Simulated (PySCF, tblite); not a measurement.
**C5H14GeSSi: geometry, infrared bands and NMR shifts**

Wanted: the infrared bands and NMR shifts of C5H14GeSSi (`[SiH3]S[C@@H]1CC[CH2][GeH2][CH2]1`), by calculation.

Programs: tblite 0.8.0 and PySCF 2.14.0, with density-fitted response routines of our own. Each step states its level of theory. These are calculated values for one molecule in the gas phase, unless marked as measured. Atoms are numbered from 0 throughout.

## 1. The starting structure

22 atoms, charge 0, multiplicity 1; geometry from: force field or distance geometry start.

Bonds of the start (Å): Si0–S1 2.17, S1–C2 1.83, C2–C3 1.55, C3–C4 1.55, C4–C5 1.53, C5–Ge6 1.95, Ge6–C7 1.94, C7–C2 1.55, Si0–H8 1.47, Si0–H9 1.46, Si0–H10 1.47, C2–H11 1.11, C3–H12 1.10, C3–H13 1.12, C4–H14 1.11, C4–H15 1.11, C5–H16 1.11, C5–H17 1.11, Ge6–H18 1.55, Ge6–H19 1.56, C7–H20 1.11, C7–H21 1.10.

## 2. Relaxing the molecule with GFN2-xTB

What the job is given:

```
{"job": {"kind": "relax", "xc": "GFN2-xTB", "basis": "xTB"}, "charge": 0, "multiplicity": 1}
Si     3.521300     0.392500     0.599000
S      2.239900     0.103700    -1.130500
C      0.686800    -0.123800    -0.191800
C     -0.275600    -0.985400    -1.051500
C     -1.512200    -1.477100    -0.251600
C     -2.506500    -0.348700     0.036300
Ge    -1.615700     1.056700     1.043700
C      0.077600     1.263200     0.114000
H      3.382000    -0.749000     1.518500
H      4.907400     0.493200     0.162600
H      3.141600     1.634400     1.295000
H      0.879000    -0.657800     0.760300
H     -0.598200    -0.442100    -1.946400
H      0.283800    -1.897400    -1.380800
H     -2.038400    -2.238100    -0.861700
H     -1.196800    -1.957500     0.703300
H     -3.354400    -0.736700     0.633300
H     -2.888800     0.072700    -0.911300
H     -2.437100     2.371200     1.030700
H     -1.345400     0.567800     2.500300
H     -0.114900     1.820300    -0.830500
H      0.754500     1.857200     0.748700
```

Run with:

```sh
OMP_NUM_THREADS=1 python probes_run.py task.json out
```

The driver reads the jobs from task.json and runs them one after another.

The program printed:

```text
step      E/eV     max force
  0    -673.78640    1.286
  1    -673.88253    0.668
  2    -673.94882    0.451
  3    -673.96676    0.329
  4    -673.98183    0.200
  5    -673.98965    0.228
  6    -673.99929    0.339
  7    -674.00660    0.270
  8    -674.01162    0.130
  9    -674.01403    0.097
 10    -674.01555    0.075
 11    -674.01696    0.084
 12    -674.01837    0.118
 13    -674.01948    0.109
 14    -674.02030    0.070
 15    -674.02100    0.084
 16    -674.02166    0.081
 17    -674.02220    0.058
 18    -674.02260    0.048
 19    -674.02295    0.045
 20    -674.02336    0.071
 21    -674.02381    0.069
 22    -674.02419    0.040
 23    -674.02448    0.037
 24    -674.02471    0.030
 25    -674.02495    0.042
 26    -674.02520    0.040
 27    -674.02542    0.031
 28    -674.02560    0.028
 29    -674.02576    0.028
 30    -674.02593    0.028
 31    -674.02609    0.024
 32    -674.02623    0.023
 33    -674.02633    0.020
 34    -674.02640    0.019
 35    -674.02648    0.022
 36    -674.02654    0.016
 37    -674.02660    0.019
 38    -674.02665    0.018
 39    -674.02671    0.020
 40    -674.02676    0.019
 41    -674.02681    0.019
 42    -674.02685    0.016
 43    -674.02690    0.016
 44    -674.02694    0.017
 45    -674.02698    0.014
 46    -674.02702    0.015
 47    -674.02706    0.015
 48    -674.02711    0.022
 49    -674.02719    0.024
 50    -674.02725    0.020
 51    -674.02731    0.014
 52    -674.02735    0.018
 53    -674.02741    0.020
 54    -674.02747    0.019
 55    -674.02752    0.018
 56    -674.02755    0.014
 57    -674.02758    0.016
 58    -674.02761    0.014
 59    -674.02764    0.016
 60    -674.02767    0.011
 61    -674.02769    0.012
 62    -674.02771    0.012
 63    -674.02773    0.011
 64    -674.02775    0.011
 65    -674.02777    0.011
 66    -674.02779    0.014
 67    -674.02782    0.013
 68    -674.02784    0.013
 69    -674.02786    0.009
```

Hardware: 1 thread of Arm Neoverse V1, shared host.

Step by step: (not every step is listed)

```csv
step,energy from step 0 (eV),largest force (eV/Å)
0,0.0000,1.2858
1,-0.0961,0.6682
2,-0.1624,0.4508
3,-0.1804,0.3291
4,-0.1954,0.1997
5,-0.2033,0.2281
6,-0.2129,0.3391
7,-0.2202,0.2701
8,-0.2252,0.1303
13,-0.2331,0.1086
18,-0.2362,0.0478
23,-0.2381,0.0366
28,-0.2392,0.0282
33,-0.2399,0.0202
38,-0.2403,0.0179
43,-0.2405,0.0164
48,-0.2407,0.0221
53,-0.2410,0.0195
58,-0.2412,0.0142
63,-0.2413,0.0112
64,-0.2414,0.0106
65,-0.2414,0.0108
66,-0.2414,0.0141
67,-0.2414,0.0133
68,-0.2414,0.0128
69,-0.2415,0.0093
```

Close pairs (by a distance rule), those that changed most:

```csv
bond,before (Å),after (Å),change (Å)
Ge6–H19,1.560,1.507,-0.053
Ge6–H18,1.550,1.506,-0.044
Si0–S1,2.172,2.134,-0.038
Ge6–C7,1.943,1.976,+0.034
C2–C7,1.545,1.515,-0.031
C5–Ge6,1.945,1.974,+0.029
C2–C3,1.552,1.524,-0.028
S1–C2,1.829,1.856,+0.027
```

The next job starts from the end point, and lists it.

## 3. Harmonic vibrations with GFN2-xTB

What the job is given:

```
{"job": {"kind": "ir", "xc": "GFN2-xTB", "basis": "xTB"}, "charge": 0, "multiplicity": 1}
Si     3.597960     0.371485     0.608819
S      2.258608     0.073352    -1.025344
C      0.631256    -0.092610    -0.148480
C     -0.276707    -0.961891    -1.010370
C     -1.509084    -1.476452    -0.266005
C     -2.536040    -0.383326     0.018820
Ge    -1.676995     1.063424     1.050605
C      0.058479     1.281351     0.130574
H      3.419830    -0.744839     1.532742
H      4.901836     0.400675    -0.024066
H      3.277730     1.624550     1.287388
H      0.848298    -0.614732     0.788491
H     -0.583207    -0.391795    -1.890462
H      0.305013    -1.818353    -1.358981
H     -1.974245    -2.261441    -0.868998
H     -1.190476    -1.934410     0.675234
H     -3.392908    -0.809358     0.541570
H     -2.905049     0.021107    -0.925744
H     -2.474789     2.340379     1.084143
H     -1.461600     0.655089     2.485388
H     -0.089237     1.805218    -0.815869
H      0.760917     1.871961     0.720086
```

The program printed:

```text
mode    cm-1     km/mol
  1      23.8      2.67
  2      67.6      1.03
  3      87.8      0.08
  4     121.7      0.01
  5     147.3      0.82
  6     217.3      1.96
  7     223.7      8.63
  8     245.7      1.48
  9     303.2      0.87
 10     399.7     25.16
 11     404.6      8.26
 12     452.5     20.09
 13     528.6     67.36
 14     537.2     45.49
 15     549.9      7.29
 16     564.2     30.23
 17     595.8     31.25
 18     609.6     86.69
 19     651.4     72.42
 20     732.4    256.64
 21     743.9    164.27
 22     775.1    146.52
 23     777.7    110.69
 24     787.6    224.21
 25     797.5    190.17
 26     838.5    216.28
 27     864.8      9.74
 28     919.7      6.69
 29     969.7      8.88
 30     988.9     22.58
 31    1051.5      2.48
 32    1098.3      6.96
 33    1123.1      0.08
 34    1150.4      6.35
 35    1179.9     12.45
 36    1202.8     10.73
 37    1224.9     23.82
 38    1247.5      6.63
 39    1279.3      2.10
 40    1310.2      9.23
 41    1345.0      2.79
 42    1348.9      4.63
 43    1456.6      1.24
 44    1458.2      0.87
 45    1485.9      1.83
 46    1494.0      1.38
 47    1931.7    299.34
 48    1999.1    509.48
 49    2276.0    313.23
 50    2294.5    140.27
 51    2386.1    226.05
 52    2909.3     21.79
 53    2940.3     40.28
 54    2954.1      8.90
 55    2956.7     31.56
 56    2957.5     48.58
 57    2971.4     14.80
 58    2972.4     65.42
 59    2975.6     64.89
 60    2982.4     29.80
```

Hardware: 1 thread of Arm Neoverse V1, shared host.

Which atoms move in the most intense modes:

```csv
cm⁻¹,km/mol,atoms
732,256.6,"C2 32 %, H8 11 %"
788,224.2,"C2 19 %, H19 12 %"
798,190.2,"H10 48 %, H8 45 %"
838,216.3,"H19 48 %, H18 43 %"
1932,299.3,"H19 50 %, H18 49 %"
1999,509.5,"H18 50 %, H19 49 %"
2276,313.2,"H10 62 %, H8 33 %"
2386,226.1,H9 97 %
```

## 4. NMR shieldings: PBE0/pcSseg-1

Settings changed since step 3:

```diff
@@ -1,2 +1,2 @@
-{"job": {"kind": "ir", "xc": "GFN2-xTB", "basis": "xTB"}, "charge": 0, "multiplicity": 1}
+{"job": {"kind": "nmr", "xc": "PBE0", "basis": "pcSseg-1"}, "charge": 0, "multiplicity": 1}
 Si     3.597960     0.371485     0.608819
```

With the program's defaults for keys left out, this is: GIAO PBE0/pcSseg-1 NMR shielding, non-relativistic, gas phase.

The program printed:

```text
coarse grid: 80656 points
cycle   1  E = -2962.5374073088  dE =  9.217e-03  |g| = 9.248e-01  |ddm| = 4.282e+00
cycle   2  E = -2962.4998464702  dE =  3.756e-02  |g| = 9.708e-01  |ddm| = 1.208e+00
cycle   3  E = -2962.6210833445  dE = -1.212e-01  |g| = 1.023e-01  |ddm| = 7.647e-01
cycle   4  E = -2962.6230140544  dE = -1.931e-03  |g| = 4.398e-02  |ddm| = 1.420e-01
cycle   5  E = -2962.6234825661  dE = -4.685e-04  |g| = 8.012e-03  |ddm| = 5.220e-02
cycle   6  E = -2962.6234973611  dE = -1.479e-05  |g| = 2.240e-03  |ddm| = 1.084e-02
cycle   7  E = -2962.6234985468  dE = -1.186e-06  |g| = 6.321e-04  |ddm| = 2.963e-03
final grid: 167960 points
cycle   8  E = -2962.6235279891  dE = -5.632e-08  |g| = 8.047e-04  |ddm| = 3.148e-03
cycle   9  E = -2962.6235278382  dE =  1.509e-07  |g| = 1.120e-03  |ddm| = 1.953e-03
cycle  10  E = -2962.6235281469  dE = -3.087e-07  |g| = 7.668e-05  |ddm| = 1.151e-03
cycle  11  E = -2962.6235281482  dE = -1.382e-09  |g| = 1.680e-05  |ddm| = 9.187e-05
cycle  12  E = -2962.6235281483  dE = -5.457e-11  |g| = 3.636e-06  |ddm| = 2.242e-05
converged SCF energy = -2962.6235281483

GIAO shielding tensors (ppm)
atom      isotropic    diamagn.    paramagn.     s11        s22        s33       span
  0 Si     406.651     880.173    -473.522    361.585    397.695    460.672     99.086
  1 S      580.313    1058.696    -478.383    298.692    531.676    910.570    611.878
  2 C      134.778     250.549    -115.770    115.572    130.354    158.409     42.837
  3 C      143.510     247.609    -104.099    132.563    138.593    159.375     26.813
  4 C      155.481     247.005     -91.524    149.234    152.767    164.443     15.209
  5 C      174.499     249.839     -75.341    160.817    177.179    185.500     24.683
  6 Ge    1492.059    2754.645   -1262.586   1438.526   1465.398   1572.252    133.726
  7 C      162.795     250.914     -88.119    149.001    157.330    182.053     33.052
  8 H       27.053      29.713      -2.660     23.152     25.313     32.694      9.542
  9 H       27.225      28.527      -1.302     23.430     24.556     33.687     10.257
 10 H       27.016      29.652      -2.636     22.764     26.046     32.239      9.475
 11 H       29.216      35.244      -6.028     24.398     30.769     32.481      8.083
 12 H       30.360      32.334      -1.975     26.590     30.381     34.108      7.518
 13 H       29.498      31.889      -2.391     22.924     30.918     34.653     11.730
 14 H       29.425      29.375       0.050     23.060     27.930     37.284     14.224
 15 H       30.174      31.503      -1.329     26.796     28.616     35.112      8.316
 16 H       30.593      28.842       1.751     25.118     27.550     39.111     13.993
 17 H       30.851      30.190       0.661     26.652     28.123     37.777     11.125
 18 H       27.736      28.956      -1.220     21.354     21.483     40.370     19.016
 19 H       27.911      29.730      -1.819     21.702     22.805     39.227     17.525
 20 H       30.480      32.060      -1.580     26.017     30.328     35.095      9.078
 21 H       29.998      32.806      -2.808     23.417     30.634     35.943     12.526
```

It took 2.1 min on 1 thread of Arm Neoverse V1, shared host; peak memory 1.2 GiB.

The references, computed at this level on geometries of the same kind, shield at (ppm): ¹H TMS 31.72, ¹³C TMS 186.9, ²⁹Si TMS 349.2, ³³S CS2 504, ⁷³Ge GeMe4 1331. Their shielding less the atom's gives the shift. The references are single molecules in the gas phase. Atoms listed in one row are averaged.

| atoms | environment | σ (ppm) | δ (ppm) |
| --- | --- | --- | --- |
| C2 | sp3 CH bonded to S | 134.8 | 52.1 |
| C3 | sp3 CH2 in a ring | 143.5 | 43.4 |
| C4 | sp3 CH2 in a ring | 155.5 | 31.4 |
| C7 | sp3 CH2 bonded to Ge | 162.8 | 24.1 |
| C5 | sp3 CH2 bonded to Ge | 174.5 | 12.4 |
| H8, H9, H10 | hydrogen on a silicon bonded to S | 27.10 | 4.62 |
| H18 | hydrogen on a germanium bonded to 2 C, in a 6-membered ring | 27.74 | 3.98 |
| H19 | hydrogen on a germanium bonded to 2 C, in a 6-membered ring | 27.91 | 3.81 |
| H11 | hydrogen on an sp3 CH bonded to S | 29.22 | 2.50 |
| H14 | hydrogen on an sp3 CH2 in a ring | 29.42 | 2.29 |
| H13 | hydrogen on an sp3 CH2 in a ring | 29.50 | 2.22 |
| H21 | hydrogen on an sp3 CH2 bonded to Ge | 30.00 | 1.72 |
| H15 | hydrogen on an sp3 CH2 in a ring | 30.17 | 1.54 |
| H12 | hydrogen on an sp3 CH2 in a ring | 30.36 | 1.36 |
| H20 | hydrogen on an sp3 CH2 bonded to Ge | 30.48 | 1.24 |
| H16 | hydrogen on an sp3 CH2 bonded to Ge | 30.59 | 1.12 |
| H17 | hydrogen on an sp3 CH2 bonded to Ge | 30.85 | 0.87 |
| Si0 | silicon bonded to S, 3 H | 406.7 | -57.5 |
| S1 | sulfur bonded to C, Si | 580 | -77 |
| Ge6 | germanium bonded to 2 C, 2 H, in a 6-membered ring | 1492 | -161 |

Charges from the same density, by scheme (e):

| atoms | Mulliken | IAO | Hirshfeld | ESP fit |
| --- | --- | --- | --- | --- |
| Si0 | 0.47 | 0.54 | 0.29 | 0.32 |
| S1 | -0.23 | -0.21 | -0.10 | -0.38 |
| C2 | -0.47 | -0.15 | -0.02 | 0.15 |
| C3 | -0.13 | -0.26 | -0.08 | -0.19 |
| C4 | -0.21 | -0.25 | -0.07 | 0.04 |
| C5 | -0.46 | -0.50 | -0.15 | -0.35 |
| Ge6 | 0.41 | 0.61 | 0.33 | 0.40 |
| C7 | -0.36 | -0.50 | -0.16 | -0.38 |

Mayer bond orders: Si0–S1 0.97, S1–C2 1.02, C2–C3 0.98, C3–C4 1.04, C4–C5 1.02, C5–Ge6 0.95, Ge6–C7 0.92, C7–C2 0.96.

Ring of atoms C2, C3, C4, C5, Ge6, C7: NICS(0) -2.4, NICS(1) -2.1, NICS(1)zz 5.0 ppm (means of both faces).

Orbitals, density, ELF and potential are computed afterwards from the orbital file.

Frontier orbitals at PBE0/pcSseg-1, with the share of their density that lies nearest to each atom:

| orbital | energy (eV) | lies on |
| --- | --- | --- |
| HOMO | -6.70 | S1 75 % |
| LUMO | 0.26 | Si0 18 %; H8, H9, H10 about 15 % each; S1 15 % |

ELF in a plane through or near 7 of the atoms.

Values, 10 rows by 14 columns:
```
0.00 0.00 0.00 0.00 0.00 0.00 0.00 0.00 0.00 0.00 0.00 0.00 0.00 0.00
0.00 0.00 0.00 0.00 0.00 0.00 0.00 0.00 0.27 0.35 0.00 0.00 0.00 0.00
0.00 0.00 0.00 0.03 0.02 0.00 0.04 0.04 0.96 1.00 0.29 0.00 0.00 0.00
0.00 0.00 0.02 0.99 0.96 0.33 0.97 0.65 0.47 0.49 0.03 0.00 0.00 0.00
0.00 0.01 0.18 0.76 0.72 0.02 0.61 0.74 0.27 0.75 0.22 0.01 0.00 0.00
0.00 0.53 1.00 0.32 0.48 0.50 0.44 0.54 0.18 0.23 0.50 0.03 0.00 0.00
0.00 0.16 0.99 0.46 0.70 0.82 0.20 0.27 0.86 0.51 0.02 0.00 0.00 0.00
0.00 0.00 0.00 0.00 0.48 0.64 0.38 1.00 0.05 0.99 0.21 0.00 0.00 0.00
0.00 0.00 0.00 0.00 0.00 0.00 0.01 0.20 0.00 0.01 0.00 0.00 0.00 0.00
0.00 0.00 0.00 0.00 0.00 0.00 0.00 0.00 0.00 0.00 0.00 0.00 0.00 0.00
```
The map spans 15.0 Å across and 11.0 Å up, centred on the molecule. Atoms in the plane (x, y in Å): C2 (-0.6, -0.3), C3 (0.5, -1.3), C5 (2.6, 0.1), H9 (-4.9, -0.6), H13 (0.1, -2.3), H18 (2.0, 2.9), H21 (-1.1, 1.8).

log10 of the density (e/Å³) in the same plane.

Ten even steps from ' ' (-4.0) to '@' (1.1):
```
                                                        
                              ..........                
                          ....::------::..              
              ..      ....::--==++++++==::..            
          ..::::::::::------==++**##**++--..            
        ..--======--==++++++++**####**++--::            
      ..::==++**++==++**####**##@@%%**++--::            
    ..::--++**##**++++##########@@%%**++==--..          
    ::--==++**##**++++**##%%############++==::..        
  ..--==****##%%##******%%%%##****##@@%%**++--..        
  ..--++**####%%########@@%%##****##%%%%**++--..        
  ..--++**####**########%%%%%%########**++==::..        
  ..--==++**++++**####****##%%%%%%##**++==--..          
    ..::--======++****++++##%%########**==::            
      ..::::::--========++####**++****++--..            
            ..::--------==++++========--::              
                ........::------::::::..                
                          ....                          
                                                        
                                                        
```
The map spans 15.0 Å across and 11.0 Å up, centred on the molecule. Atoms in the plane (x, y in Å): C2 (-0.6, -0.3), C3 (0.5, -1.3), C5 (2.6, 0.1), H9 (-4.9, -0.6), H13 (0.1, -2.3), H18 (2.0, 2.9), H21 (-1.1, 1.8).

On the surface of density 0.002 e/bohr³ the electrostatic potential runs from -1.03 V near S1 to 1.10 V near H9.

## 5. Results

| quantity | value |
| --- | --- |
| strongest single infrared mode (GFN2-xTB) | 1999 cm⁻¹, 509 km/mol |
| zero-point energy (GFN2-xTB) | 105.6 kcal/mol |
| ¹³C shifts against TMS (PBE0/pcSseg-1) | 52.1, 43.4, 31.4, 24.1, 12.4 ppm |
| ¹H shifts against TMS (PBE0/pcSseg-1, means over atoms taken as alike) | 4.62, 3.98, 3.81, 2.50, 2.29, 2.22, 1.72, 1.54, 1.36, 1.24, 1.12, 0.87 ppm |
| ²⁹Si shifts against TMS (PBE0/pcSseg-1) | -57.5 ppm |
| ³³S shifts against CS2 (PBE0/pcSseg-1) | -77 ppm |
| ⁷³Ge shifts against GeMe4 (PBE0/pcSseg-1) | -161 ppm |
| surface potential, least and greatest | -1.03 V and 1.10 V |

**Reading.** Over 69 steps the energy fell by 0.241 eV; of the close pairs, Ge6–H19 changed most, 1.560 to 1.507 Å. No mode is imaginary among the 60: a minimum at this level. The strongest single mode, at 1999 cm⁻¹, moves mainly H18 and H19. Unscaled tight-binding wavenumbers are off by several per cent, some by more. Its intensities can rank the bands wrongly. At PBE0/pcSseg-1: The widest tensor belongs to S1: span 612 ppm, with a paramagnetic part of -478 ppm. Spin-orbit coupling is left out, which matters for shieldings and couplings at and beside the heavy atoms.
